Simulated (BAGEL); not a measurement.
# A workflow on GeNH4Cl (SMILES [NH2][GeH2][Cl])

Wanted: the energy (HF/def2-SV(P)), then a single-point energy (NEVPT2(2,2)/def2-SV(P)) of GeNH4Cl. 

The calculation is run with BAGEL 1.2.2.

1 further run of the same task is left out (set aside as unsound or not needed).

## 1. The molecule

The species is GeNH4Cl (7 atoms), meant as a singlet with charge 0. As SMILES, `[NH2][GeH2][Cl]`. The Ge2–Cl3 distance was set to 3.481 Å, away from the relaxed value. At this shape a bond of the SMILES string is far longer than usual.

Bond lengths: N1–Ge2 1.818 Å, N1–H4 1.010 Å, N1–H5 1.010 Å, Ge2–H6 1.530 Å, Ge2–H7 1.530 Å. Angles: N1–Ge2–H6 108.7°, N1–Ge2–H7 108.7°, Ge2–N1–H4 115.0°, Ge2–N1–H5 115.0°, H6–Ge2–H7 115.1°, H4–N1–H5 109.1°. A long bond or contact: Ge2–Cl3 3.481 Å.

## 2. The energy at HF/def2-SV(P) (density fitting with svp-jkfit) (run 1)

Input file hf.json:

```json
{ "bagel": [

{
  "title": "molecule",
  "basis": "def2-sv_p_.json",
  "df_basis": "svp-jkfit",
  "angstrom": false,
  "geometry": [
    { "atom": "N", "xyz": [    -1.28814315,     3.30755362,    -2.13821377 ] },
    { "atom": "Ge", "xyz": [     1.30607287,     2.33963590,    -0.10505743 ] },
    { "atom": "Cl", "xyz": [     0.74549696,    -3.88263130,     1.95492168 ] },
    { "atom": "H", "xyz": [    -3.00401447,     3.32890753,    -1.30087613 ] },
    { "atom": "H", "xyz": [    -1.41286508,     2.36117878,    -3.79172413 ] },
    { "atom": "H", "xyz": [     1.26714451,     3.96782393,     2.28355639 ] },
    { "atom": "H", "xyz": [     3.76328375,     2.44924002,    -1.62401929 ] }
  ]
},

{ "title": "hf" },

{ "title": "print", "file": "orbitals.molden", "orbitals": true }

]}
```

The basis set def2-SV(P) is read from a file made from the Basis Set Exchange's data (not shown).

Command:

```bash
$ BAGEL_NUM_THREADS=1 BAGEL hf.json > hf.out
```

Standard output:

```text
* using 1 threads per process

  ===============================================================
  ===============================================================

  *** Geometry ***

  { "atom" : "N", "xyz" : [     -1.288143,      3.307554,     -2.138214 ] },
  { "atom" : "Ge", "xyz" : [      1.306073,      2.339636,     -0.105057 ] },
  { "atom" : "Cl", "xyz" : [      0.745497,     -3.882631,      1.954922 ] },
  { "atom" : "H", "xyz" : [     -3.004014,      3.328908,     -1.300876 ] },
  { "atom" : "H", "xyz" : [     -1.412865,      2.361179,     -3.791724 ] },
  { "atom" : "H", "xyz" : [      1.267145,      3.967824,      2.283556 ] },
  { "atom" : "H", "xyz" : [      3.763284,      2.449240,     -1.624019 ] },

  Number of auxiliary basis functions:      543

  Since a DF basis is specified, we compute 2- and 3-index integrals:
    o Being stored without compression. Storage requirement is 0.023 GB

  Number of basis functions:       72
  Number of electrons      :       60

    * METHOD: MOLECULE                             0.27

  *** RHF ***

  === Nuclear Repulsion ===
   217.4070410549

      * DIIS with orbital gradients will be used.

  === RHF iteration (def2-sv_p_.json) ===
      0      -2590.92088949          0.01727277           0.08
      1      -2591.05064048          0.01165206           0.08
      2      -2591.10856746          0.00139977           0.08
      3      -2591.11029933          0.00045199           0.08
      4      -2591.11053602          0.00013752           0.08
      5      -2591.11057361          0.00004222           0.08
      6      -2591.11057783          0.00001287           0.08
      7      -2591.11057802          0.00000481           0.08
      8      -2591.11057805          0.00000209           0.08
      9      -2591.11057805          0.00000092           0.08
     10      -2591.11057806          0.00000043           0.08
     11      -2591.11057806          0.00000018           0.08
     12      -2591.11057806          0.00000008           0.08
     13      -2591.11057806          0.00000004           0.08
     14      -2591.11057806          0.00000002           0.08
     15      -2591.11057806          0.00000001           0.08
    * SCF iteration converged.

    * Permanent dipole moment:
           (    0.170315,    -3.124082,     1.322933) a.u.

    * METHOD: HF                                   1.45

    * METHOD: PRINT                                0.01

  ===============================================================
```

Wall time 1.9 s (1 thread of Arm Neoverse V1, shared host); peak memory 0.14 GiB.

## 3. The energy at NEVPT2(2,2)/def2-SV(P) (density fitting with svp-jkfit) (run 2)

Input file calc.json:

```json
{ "bagel": [

{
  "title": "molecule",
  "basis": "def2-sv_p_.json",
  "df_basis": "svp-jkfit",
  "geometry": [
    { "atom": "N", "xyz": [ -1.28814315,  3.30755362, -2.13821377 ] },
    { "atom": "Ge", "xyz": [  1.30607287,  2.33963590, -0.10505743 ] },
    { "atom": "Cl", "xyz": [  0.74549696, -3.88263130,  1.95492168 ] },
    { "atom": "H", "xyz": [ -3.00401447,  3.32890753, -1.30087613 ] },
    { "atom": "H", "xyz": [ -1.41286508,  2.36117878, -3.79172413 ] },
    { "atom": "H", "xyz": [  1.26714451,  3.96782393,  2.28355639 ] },
    { "atom": "H", "xyz": [  3.76328375,  2.44924002, -1.62401929 ] }
  ]
},
{ "title": "hf" },
{ "title": "nevpt2", "nstate": 1, "nact": 2, "nclosed": 29, "active": [30, 31], "maxiter": 200, "natocc": true, "ncore": 15 },
{ "title": "print", "file": "orbitals.molden", "orbitals": true }

]}
```

The basis set def2-SV(P) is read from a file made from the Basis Set Exchange's data (not shown).

Command:

```bash
$ BAGEL_NUM_THREADS=1 BAGEL calc.json > calc.out
```

Standard output:

```text
* using 1 threads per process

  ===============================================================
  ===============================================================

  *** Geometry ***

  { "atom" : "N", "xyz" : [     -1.288143,      3.307554,     -2.138214 ] },
  { "atom" : "Ge", "xyz" : [      1.306073,      2.339636,     -0.105057 ] },
  { "atom" : "Cl", "xyz" : [      0.745497,     -3.882631,      1.954922 ] },
  { "atom" : "H", "xyz" : [     -3.004014,      3.328908,     -1.300876 ] },
  { "atom" : "H", "xyz" : [     -1.412865,      2.361179,     -3.791724 ] },
  { "atom" : "H", "xyz" : [      1.267145,      3.967824,      2.283556 ] },
  { "atom" : "H", "xyz" : [      3.763284,      2.449240,     -1.624019 ] },

  Number of auxiliary basis functions:      543

[... 21 lines left out ...]
    * SCF iteration converged.
[... 1 line left out ...]
    * Permanent dipole moment:
[... 22 lines left out ...]
      0  0     -2591.12438806     4.51e-03      0.02

      1  0     -2591.13569748     1.29e-03      0.38
[... 33 lines of this table left out ...]
     18  0     -2591.13776916     5.28e-09      0.29

    * Second-order optimization converged. *

     guess   0:   closed 1.                   open ..

  === FCI iteration ===

      0  0     -2591.09756221     6.56e-02      0.00
      1  0     -2591.12904532     2.04e-02      0.00
      2  0 *   -2591.13776916     5.67e-16      0.00

     * ci vector, state   0, <S^2> = 0.0000
       2.     0.9501643951
       .2    -0.3117492939

  === DF-NEVPT2 calculation ===

    * 3-index integral transformation done
    * assembly done

      NEVPT2 correlation energy:   -0.4892347389      0.11

          (+0)     -0.4028643112
          (+0)'    -0.0176554792
          (+1)     -0.0233814887
          (+1)'    -0.0000000000
          (+2)     -0.0009964655
          (-1)     -0.0415330520
          (-1)'     0.0000000000
          (-2)     -0.0028039424

      NEVPT2 total energy:       -2591.6270038969

    * METHOD: NEVPT2                               7.50

    * METHOD: PRINT                                0.01

  ===============================================================
```

It took 9.6 s on 1 thread of Arm Neoverse V1, shared host; peak memory 0.14 GiB.

## 4. Summary of results

```
                                   quantity           value
         run 1, HF/def2-SV(P): total energy  -2591.11058 Eh
        run 1, HF/def2-SV(P): dipole moment          8.63 D
          run 1, HF/def2-SV(P): HOMO energy        -8.90 eV
          run 1, HF/def2-SV(P): LUMO energy        -0.77 eV
        run 1, HF/def2-SV(P): HOMO–LUMO gap         8.13 eV
run 2, NEVPT2(2,2)/def2-SV(P): total energy  -2591.62700 Eh
```

**Reading.** One bond (run 1, HF/def2-SV(P)) is far stretched, which a spin-restricted single reference describes badly; a broken-symmetry solution may lie lower.
